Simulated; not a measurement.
# Sb: pressure up to the limit of the methods

One table from this session's results is given with a row withheld; the runs are named, their logs left out.

Method: DFT PBE, with the methods named in each step.

**The structure to begin with**

Symmetry: P6_3/mmc, No. 194, hexagonal system. The conventional cell has a = 3.418 Å, b = 3.418 Å, c = 5.536 Å, α = 90.00°, β = 90.00°, γ = 120.00°. Sb (site symmetry -6m2) is surrounded by 12 Sb at 3.40 to 3.42 Å.

Structure file:

```
CELL_PARAMETERS angstrom
3.41754 0.00000 0.00000
-1.70877 2.95968 0.00000
0.00000 0.00000 5.53642
ATOMIC_POSITIONS crystal
Sb 0.33333 0.66667 0.25000
Sb 0.66667 0.33333 0.75000
```

Whether this phase is the stable one at these pressures isn't tested.

Atoms are numbered in the order of the input: Sb1, Sb2.

The first run:

Input file input.yaml:

```yaml
crystal:
  lattice:
    - [3.4175440961, 0.0, 0.0]
    - [-1.7087720481, 2.9596800058, 0.0]
    - [0.0, 0.0, 5.5364214357]
  atoms:
    - { symbol: Sb, position: [0.3333333333, 0.6666666667, 0.25] }
    - { symbol: Sb, position: [0.6666666667, 0.3333333333, 0.75] }
kpoints:
  mp_grid: { grid: [13, 13, 7] }
scf:
  occupations: { method: fermi_dirac, width: 0.05 }
hamiltonian:
  xc: pbe
  pseudopotentials: { kind: paw }
output:
  forces: true
  stress: true
  write_density: true
  write_potential: true
  elf: true
  volumetric_format: npy
relax:
  f_tol: 0.005
  max_steps: 40
  cell: {}
```

The run is started by

```
> dft run input.yaml --threads 1 --pin off --max-ram 2048MiB --backend cpu --events-out ev --progress --plain --runs-dir out
```

Among the steps run: Cell relaxed at zero pressure, PAW; Volume scaled by 1, PAW; Shape and atoms relaxed at 0.92 of the volume, PAW; Volume scaled by 0.92, PAW; Shape and atoms relaxed at 0.84 of the volume, PAW; Volume scaled by 0.84, PAW; Shape and atoms relaxed at 0.76 of the volume, PAW; Volume scaled by 0.76, PAW; Shape and atoms relaxed at 0.68 of the volume, PAW; Volume scaled by 0.68, PAW; Shape and atoms relaxed at 0.6 of the volume, PAW; Volume scaled by 0.6, PAW; Shape and atoms relaxed at 0.52 of the volume, PAW; Volume scaled by 0.52, PAW; Shape and atoms relaxed at 0.45 of the volume, PAW; Volume scaled by 0.45, PAW; Volume scaled by 0.45, PAW (level accurate).

One of the session's tables, all rows but one given; the rest of the session is left out.

| method | volume over the first | volume (Å³/atom) | pressure (GPa) |
| --- | --- | --- | --- |
| PAW | 1 | 27.431 | 0.00 |
| PAW | 0.92 | 25.237 | 5.77 |
| PAW | 0.84 | 23.042 | 15.19 |
| PAW | 0.76 | 20.848 | 30.35 |
| PAW | 0.68 | 18.653 | 55.19 |
| PAW | 0.6 | 16.459 | 97.15 |
| PAW | 0.52 | 14.264 | 173.92 |
| PAW | 0.45 | 12.344 | 297.58 |
| PAW (level accurate) | 0.45 | ? | ? |

**Question.** Estimate the row for PAW (level accurate), 0.45.

The run gave: volume (Å³/atom): 12.344; pressure (GPa): 297.34.

To keep in mind: A fit over so wide a range leans to the high pressures, so B₀ can be off by several per cent. Spin-orbit coupling is left out, though the cell holds Sb; in elements this heavy it can shift bands and gaps by tenths of an eV. Warnings in the runs' records: written density without core change, second datasets.

Timing: 17 timed runs behind this (inputs of 2 atoms) needed 2.4 to 18 s of wall time each (median 4.7 s), on one thread of Intel Xeon at 2.6 GHz (Ice Lake). The hosts were shared, and the program was a development build.
